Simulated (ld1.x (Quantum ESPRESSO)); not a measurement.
# Pseudopotential generation for Co: RRKJ, PBEsol, part 2 of 2

Aim: build the potential from the settings below, then test how well it stands in for the atom: other configurations, scattering, ghost states and the plane-wave cutoff that it needs.

ld1.x (Quantum ESPRESSO) 7.5; PBEsol, scalar-relativistic. Step numbers count through all parts.

## (3) Configuration tests

File Co.test.in:

```
 &input
   title='Co', zed=27., rel=1, dft='PBESOL', iswitch=2,
   config='[Ar] 3d7 4s1 4p1'
 /
 &test
   file_pseudo='Co.UPF', nconf=8,
   configts(1)='3d7 4s1 4p1',
   configts(2)='3d7 4s2 4p0',
   configts(3)='3d7 4s1 4p0',
   configts(4)='3d7 4s0 4p0',
   configts(5)='3d8 4s1 4p0',
   configts(6)='3d6 4s0 4p0',
   configts(7)='3d5 4s0 4p0',
   configts(8)='3d7 4s0 4p2'
 /
```

Run with:

```bash
$ ld1.x < Co.test.in > Co.test.out
```

Co.test.out, the pseudopotential blocks, each with the warnings that came before it:

```text
     Warning: convergence not achieved
     ---------------------- Testing the pseudopotential ----------------------

     Co
     scalar relativistic calculation

     atomic number is 27.00   valence charge is  9.00
     dft =PBESOL   lsd =0 sic =0 latt =0  beta=0.20 tr2=1.0E-14
     mesh =1193 r(mesh) =  99.89935 xmin = -7.00 dx = 0.01250

     n l     nl             e AE (Ry)        e PS (Ry)    De AE-PS (Ry)
     3 2     3D   1( 7.00)       -0.73701       -0.73701        0.00001
     1 0     4S   1( 1.00)       -0.48757       -0.48757        0.00000
     2 1     4P   1( 1.00)       -0.15556       -0.15556       -0.00000

     eps = 1.0E-11  iter =201

     Etot =   -2783.483325 Ry,   -1391.741663 Ha,  -37871.219934 eV
     Etotps =   -56.889116 Ry,     -28.444558 Ha,    -774.015848 eV

     Ekin =     102.669260 Ry,      51.334630 Ha,    1396.886438 eV
     Encl =    -167.598676 Ry,     -83.799338 Ha,   -2280.296157 eV
     Ehrt =      54.122931 Ry,      27.061465 Ha,     736.379984 eV
     Ecxc =      -9.957371 Ry,      -4.978685 Ha,    -135.476934 eV
     Epseu=     -36.125258 Ry,     -18.062629 Ha,    -491.509179 eV

     ---------------------- End of pseudopotential test ----------------------

     Warning: convergence not achieved
     Warning: n=2, l=1 expected 0 nodes, found 1
     ---------------------- Testing the pseudopotential ----------------------

     Co
     scalar relativistic calculation

     atomic number is 27.00   valence charge is  9.00
     dft =PBESOL   lsd =0 sic =0 latt =0  beta=0.20 tr2=1.0E-14
     mesh =1193 r(mesh) =  99.89935 xmin = -7.00 dx = 0.01250

     n l     nl             e AE (Ry)        e PS (Ry)    De AE-PS (Ry)
     3 2     3D   1( 7.00)       -0.60486       -0.60584        0.00098
     1 0     4S   1( 2.00)       -0.40343       -0.40334       -0.00009
     2 1     4P   1( 0.00)       -0.09167       -0.09167        0.00000

     eps = 1.1E-12  iter =201

     Etot =   -2783.805460 Ry,   -1391.902730 Ha,  -37875.602796 eV
     Etotps =   -57.211282 Ry,     -28.605641 Ha,    -778.399139 eV
     dEtot_ae =      -0.322134 Ry
     dEtot_ps =      -0.322166 Ry,   Delta E=       0.000032 Ry

     Ekin =     101.874223 Ry,      50.937111 Ha,    1386.069412 eV
     Encl =    -168.655306 Ry,     -84.327653 Ha,   -2294.672333 eV
     Ehrt =      55.235667 Ry,      27.617834 Ha,     751.519536 eV
     Ecxc =     -10.067598 Ry,      -5.033799 Ha,    -136.976649 eV
     Epseu=     -35.598268 Ry,     -17.799134 Ha,    -484.339106 eV

     ---------------------- End of pseudopotential test ----------------------

     Warning: convergence not achieved
     ---------------------- Testing the pseudopotential ----------------------

     Co
     scalar relativistic calculation

     atomic number is 27.00   valence charge is  9.00
     dft =PBESOL   lsd =0 sic =0 latt =0  beta=0.20 tr2=1.0E-14
     mesh =1193 r(mesh) =  99.89935 xmin = -7.00 dx = 0.01250

     n l     nl             e AE (Ry)        e PS (Ry)    De AE-PS (Ry)
     3 2     3D   1( 7.00)       -1.24860       -1.24499       -0.00360
     1 0     4S   1( 1.00)       -0.93769       -0.93800        0.00032
     2 1     4P   1( 0.00)       -0.54515       -0.54577        0.00063

     eps = 1.2E-11  iter =201

     Etot =   -2783.140642 Ry,   -1391.570321 Ha,  -37866.557492 eV
     Etotps =   -56.546237 Ry,     -28.273119 Ha,    -769.350753 eV
     dEtot_ae =       0.342683 Ry
     dEtot_ps =       0.342878 Ry,   Delta E=      -0.000195 Ry

     Ekin =     102.731712 Ry,      51.365856 Ha,    1397.736147 eV
     Encl =    -163.161885 Ry,     -81.580942 Ha,   -2219.930532 eV
     Ehrt =      49.843624 Ry,      24.921812 Ha,     678.157055 eV
     Ecxc =      -9.690197 Ry,      -4.845098 Ha,    -131.841845 eV
     Epseu=     -36.269492 Ry,     -18.134746 Ha,    -493.471579 eV

     ---------------------- End of pseudopotential test ----------------------

     ---------------------- Testing the pseudopotential ----------------------

     Co
     scalar relativistic calculation

     atomic number is 27.00   valence charge is  9.00
     dft =PBESOL   lsd =0 sic =0 latt =0  beta=0.20 tr2=1.0E-14
     mesh =1193 r(mesh) =  99.89935 xmin = -7.00 dx = 0.01250

     n l     nl             e AE (Ry)        e PS (Ry)    De AE-PS (Ry)
     3 2     3D   1( 7.00)       -1.98701       -1.97316       -0.01385  !
     1 0     4S   1( 0.00)       -1.52376       -1.51920       -0.00456
     2 1     4P   1( 0.00)       -1.06215       -1.06280        0.00065

     eps = 6.2E-15  iter = 16

     Etot =   -2781.913433 Ry,   -1390.956717 Ha,  -37849.860468 eV
     Etotps =   -55.320023 Ry,     -27.660012 Ha,    -752.667260 eV
     dEtot_ae =       1.569892 Ry
     dEtot_ps =       1.569092 Ry,   Delta E=       0.000800 Ry

     Ekin =     103.987862 Ry,      51.993931 Ha,    1414.826938 eV
     Encl =    -156.938760 Ry,     -78.469380 Ha,   -2135.260601 eV
     Ehrt =      44.338594 Ry,      22.169297 Ha,     603.257300 eV
     Ecxc =      -9.320285 Ry,      -4.660142 Ha,    -126.808933 eV
     Epseu=     -37.387435 Ry,     -18.693717 Ha,    -508.681963 eV

     ---------------------- End of pseudopotential test ----------------------

     Warning: convergence not achieved
     ---------------------- Testing the pseudopotential ----------------------

     Co
     scalar relativistic calculation

     atomic number is 27.00   valence charge is  9.00
     dft =PBESOL   lsd =0 sic =0 latt =0  beta=0.20 tr2=1.0E-14
     mesh =1193 r(mesh) =  99.89935 xmin = -7.00 dx = 0.01250

     n l     nl             e AE (Ry)        e PS (Ry)    De AE-PS (Ry)
     3 2     3D   1( 8.00)       -0.31287       -0.30701       -0.00586  !
     1 0     4S   1( 1.00)       -0.32176       -0.32638        0.00462
     2 1     4P   1( 0.00)       -0.05572       -0.05572        0.00000

     eps = 2.6E-12  iter =201

     Etot =   -2783.894692 Ry,   -1391.947346 Ha,  -37876.816865 eV
     Etotps =   -57.294140 Ry,     -28.647070 Ha,    -779.526488 eV
     dEtot_ae =      -0.411367 Ry
     dEtot_ps =      -0.405025 Ry,   Delta E=      -0.006342 Ry

     Ekin =     105.432568 Ry,      52.716284 Ha,    1434.483169 eV
     Encl =    -173.059149 Ry,     -86.529574 Ha,   -2354.589667 eV
     Ehrt =      57.698645 Ry,      28.849323 Ha,     785.030064 eV
     Ecxc =     -10.437717 Ry,      -5.218859 Ha,    -142.012377 eV
     Epseu=     -36.928488 Ry,     -18.464244 Ha,    -502.437676 eV

     ---------------------- End of pseudopotential test ----------------------

     ---------------------- Testing the pseudopotential ----------------------

     Co
     scalar relativistic calculation

     atomic number is 27.00   valence charge is  9.00
     dft =PBESOL   lsd =0 sic =0 latt =0  beta=0.20 tr2=1.0E-14
     mesh =1193 r(mesh) =  99.89935 xmin = -7.00 dx = 0.01250

     n l     nl             e AE (Ry)        e PS (Ry)    De AE-PS (Ry)
     3 2     3D   1( 6.00)       -3.31702       -3.32530        0.00828  !
     1 0     4S   1( 0.00)       -2.36080       -2.33765       -0.02315  !
     2 1     4P   1( 0.00)       -1.80280       -1.99329        0.19050  !

     eps = 2.0E-15  iter = 11

     Etot =   -2779.279464 Ry,   -1389.639732 Ha,  -37814.023495 eV
     Etotps =   -52.691362 Ry,     -26.345681 Ha,    -716.902500 eV
     dEtot_ae =       4.203861 Ry
     dEtot_ps =       4.197754 Ry,   Delta E=       0.006107 Ry

     Ekin =      98.377217 Ry,      49.188609 Ha,    1338.490230 eV
     Encl =    -142.004273 Ry,     -71.002137 Ha,   -1932.066561 eV
     Ehrt =      35.225896 Ry,      17.612948 Ha,     479.272734 eV
     Ecxc =      -8.223883 Ry,      -4.111942 Ha,    -111.891635 eV
     Epseu=     -36.066319 Ry,     -18.033159 Ha,    -490.707268 eV

     ---------------------- End of pseudopotential test ----------------------

     ---------------------- Testing the pseudopotential ----------------------

     Co
     scalar relativistic calculation

     atomic number is 27.00   valence charge is  9.00
     dft =PBESOL   lsd =0 sic =0 latt =0  beta=0.20 tr2=1.0E-14
     mesh =1193 r(mesh) =  99.89935 xmin = -7.00 dx = 0.01250

     n l     nl             e AE (Ry)        e PS (Ry)    De AE-PS (Ry)
     3 2     3D   1( 5.00)       -4.84475       -4.90714        0.06239  !
     1 0     4S   1( 0.00)       -3.30232       -3.25668       -0.04564  !
     2 1     4P   1( 0.00)       -2.65753       -2.65753        0.00000

     eps = 3.1E-15  iter = 19

     Etot =   -2775.213964 Ry,   -1387.606982 Ha,  -37758.709539 eV
     Etotps =   -48.592917 Ry,     -24.296458 Ha,    -661.140311 eV
     dEtot_ae =       8.269362 Ry
     dEtot_ps =       8.296199 Ry,   Delta E=      -0.026837 Ry

     Ekin =      89.678308 Ry,      44.839154 Ha,    1220.135543 eV
     Encl =    -123.925835 Ry,     -61.962917 Ha,   -1686.096876 eV
     Ehrt =      26.138766 Ry,      13.069383 Ha,     355.636028 eV
     Ecxc =      -6.926415 Ry,      -3.463208 Ha,     -94.238679 eV
     Epseu=     -33.557741 Ry,     -16.778871 Ha,    -456.576327 eV

     ---------------------- End of pseudopotential test ----------------------

     ---------------------- Testing the pseudopotential ----------------------

     Co
     scalar relativistic calculation

     atomic number is 27.00   valence charge is  9.00
     dft =PBESOL   lsd =0 sic =0 latt =0  beta=0.20 tr2=1.0E-14
     mesh =1193 r(mesh) =  99.89935 xmin = -7.00 dx = 0.01250

     n l     nl             e AE (Ry)        e PS (Ry)    De AE-PS (Ry)
     3 2     3D   1( 7.00)       -0.85050       -0.84864       -0.00187
     1 0     4S   1( 0.00)       -0.55418       -0.55353       -0.00065
     2 1     4P   1( 2.00)       -0.20549       -0.20524       -0.00025

     eps = 7.5E-15  iter = 28

     Etot =   -2783.142810 Ry,   -1391.571405 Ha,  -37866.586990 eV
     Etotps =   -56.548725 Ry,     -28.274362 Ha,    -769.384595 eV
     dEtot_ae =       0.340515 Ry
     dEtot_ps =       0.340391 Ry,   Delta E=       0.000124 Ry

     Ekin =     103.495244 Ry,      51.747622 Ha,    1408.124532 eV
     Encl =    -166.705680 Ry,     -83.352840 Ha,   -2268.146327 eV
     Ehrt =      53.207669 Ry,      26.603835 Ha,     723.927222 eV
     Ecxc =      -9.879514 Ry,      -4.939757 Ha,    -134.417636 eV
     Epseu=     -36.666444 Ry,     -18.333222 Ha,    -498.872387 eV

     ---------------------- End of pseudopotential test ----------------------
```

The tests as a table, with energies relative to 3d7 4s1 4p1. A star marks tests that logged a warning.

```csv
valence configuration,charge,ΔE all-electron (eV),error AE − PS (meV)
3d7 4s2 4p0 *,0,-4.383,+0.4
3d7 4s1 4p0 *,+1,4.662,-2.7
3d7 4s0 4p0,+2,21.359,+11
3d8 4s1 4p0 *,0,-5.597,-86
3d6 4s0 4p0,+3,57.196,+83
3d5 4s0 4p0,+4,112.510,-365
3d7 4s0 4p2,0,4.633,+1.7
```

## (4) Scattering by logarithmic derivatives

Taken from the files of the generation run. The phase is arctan(r·u′/u) with u = r·R, unwrapped, with energies in Ry. A pole is an energy at which the radial function vanishes at the test radius. The pseudo phase is shifted by a multiple of π to meet the all-electron one at the reference energy. Levels narrower than the energy grid can be missing from the poles. The last column is the largest difference on the grid between −1 and +1 Ry.

| channel | radius (bohr) | reference (Ry) | poles AE | poles PS | window around the reference with phases within 0.05 rad (Ry) | largest difference near zero (rad) |
| --- | --- | --- | --- | --- | --- | --- |
| s | 2.65 | -0.49 | 1.10 | 1.07 | below 3.0 | 0.003 |
| p | 2.65 | -0.16 | 2.09 | 0.74, 2.39 | below 0.4 | 2.270 |
| d | 2.65 | -0.74 | -0.64, 3.84 | -0.64, 3.89 | the whole range | 0.005 |

Phases (rad) along the scan:

| E (Ry) | p AE | p PS | d AE | d PS |
| --- | --- | --- | --- | --- |
| -3.00 | 1.332 | 1.329 | 1.355 | 1.355 |
| -2.52 | 1.306 | 1.302 | 1.336 | 1.336 |
| -2.04 | 1.268 | 1.265 | 1.308 | 1.308 |
| -1.56 | 1.212 | 1.208 | 1.262 | 1.262 |
| -1.08 | 1.115 | 1.111 | 1.129 | 1.129 |
| -0.60 | 0.910 | 0.907 | -1.643 | -1.643 |
| -0.12 | 0.316 | 0.316 | -1.882 | -1.882 |
| 0.36 | -0.786 | -0.834 | -2.028 | -2.026 |
| 0.84 | -1.259 | -3.529 | -2.295 | -2.290 |
| 1.32 | -1.437 | -4.510 | -3.021 | -3.003 |
| 1.80 | -1.530 | -4.630 | -4.000 | -3.985 |
| 2.28 | -1.594 | -4.700 | -4.389 | -4.381 |
| 2.76 | -1.646 | -4.752 | -4.550 | -4.544 |
| 3.24 | -1.698 | -4.798 | -4.639 | -4.634 |
| 3.72 | -1.758 | -4.847 | -4.699 | -4.694 |
| 4.20 | -1.844 | -4.906 | -4.748 | -4.742 |
| 4.68 | -1.998 | -4.995 | -4.794 | -4.787 |

## (5) Cutoff and ghost test in a Bessel basis

This step uses the generator's waves and projectors in a separate script. Basis: spherical Bessel functions vanishing at 20 bohr, q² up to the cutoff; potential fixed at the reference.

All-electron valence levels (Ry): 4s -0.4876, 4p -0.1556, 3d -0.7370. The lowest levels of each channel (Ry) by cutoff; the last column sums, over occupied levels, occupation times the distance from the level at 400 Ry. A positive value at high cutoff is not a bound level.

| cutoff (Ry) | s #1 | s #2 | p #1 | d #1 | f #1 | Σ f·Δε (mRy) |
| --- | --- | --- | --- | --- | --- | --- |
| 8 | -0.4911 | -0.0230 | -0.1538 | 0.0353 | 0.0948 | 5411.9 |
| 15 | -2.2202 | -0.4610 | -0.1553 | 0.0342 | 0.0948 | 5425.7 |
| 25 | -5.0409 | -0.4842 | -0.1556 | 0.0325 | 0.0948 | 5390.8 |
| 40 | -6.2566 | -0.4876 | -0.1556 | 0.0278 | 0.0948 | 5353.9 |
| 55 | -6.4279 | -0.4876 | -0.1556 | 0.0071 | 0.0948 | 5209.2 |
| 70 | -6.4600 | -0.4876 | -0.1556 | -0.0922 | 0.0948 | 4514.1 |
| 100 | -6.4692 | -0.4876 | -0.1556 | -0.4315 | 0.0948 | 2138.9 |
| 140 | -6.4696 | -0.4876 | -0.1556 | -0.6929 | 0.0948 | 309.1 |
| 200 | -6.4696 | -0.4876 | -0.1556 | -0.7368 | 0.0948 | 2.3 |
| 230 | -6.4696 | -0.4876 | -0.1556 | -0.7370 | 0.0948 | 0.9 |
| 300 | -6.4696 | -0.4876 | -0.1556 | -0.7371 | 0.0948 | 0.1 |
| 400 | -6.4696 | -0.4876 | -0.1556 | -0.7371 | 0.0948 | 0.0 |

The sum stays within 10 mRy from 200 Ry and within 1 mRy from 230 Ry. The sum leaves out empty levels, which can need more. Ghost test: ghost state, bound below the all-electron valence or empty levels of the same l: s at -88.0 eV.

## (6) Results

The summary covers parts 1 to 2.

| quantity | value |
| --- | --- |
| cutoffs for 10 and 1 mRy, occupied levels | 200 Ry and 230 Ry |
| bound ghosts | s at -88.02 eV |
| largest test error (AE − PS) | -365 meV, for 3d5 4s0 4p0 |
| largest phase difference near zero energy, channels read | 2.270 rad |

It has a bound ghost (s), a state that the atom doesn't have, and that rules the file out. The worst unpolarised test, 3d5 4s0 4p0, is off by 365 meV on 112.5 eV; by total energies transferability rates as poor. That test lies far up in energy; among those under 40 eV, nearer to bonding, the largest error is 86 meV. The potential is very hard: the looser tolerance needs 200 Ry. The slowest occupied level is 3d: taken alone it needs 200 Ry to come within 1 mRy, against 35 Ry for 4s. Near zero energy the largest phase difference among the channels read is 2.27 rad, in the p channel. These are tests on the free atom; a crystal test is still owed.

The run behind this took 2.8 s of wall time on one thread of Arm Neoverse V1. The machine was shared, so the time is rough.
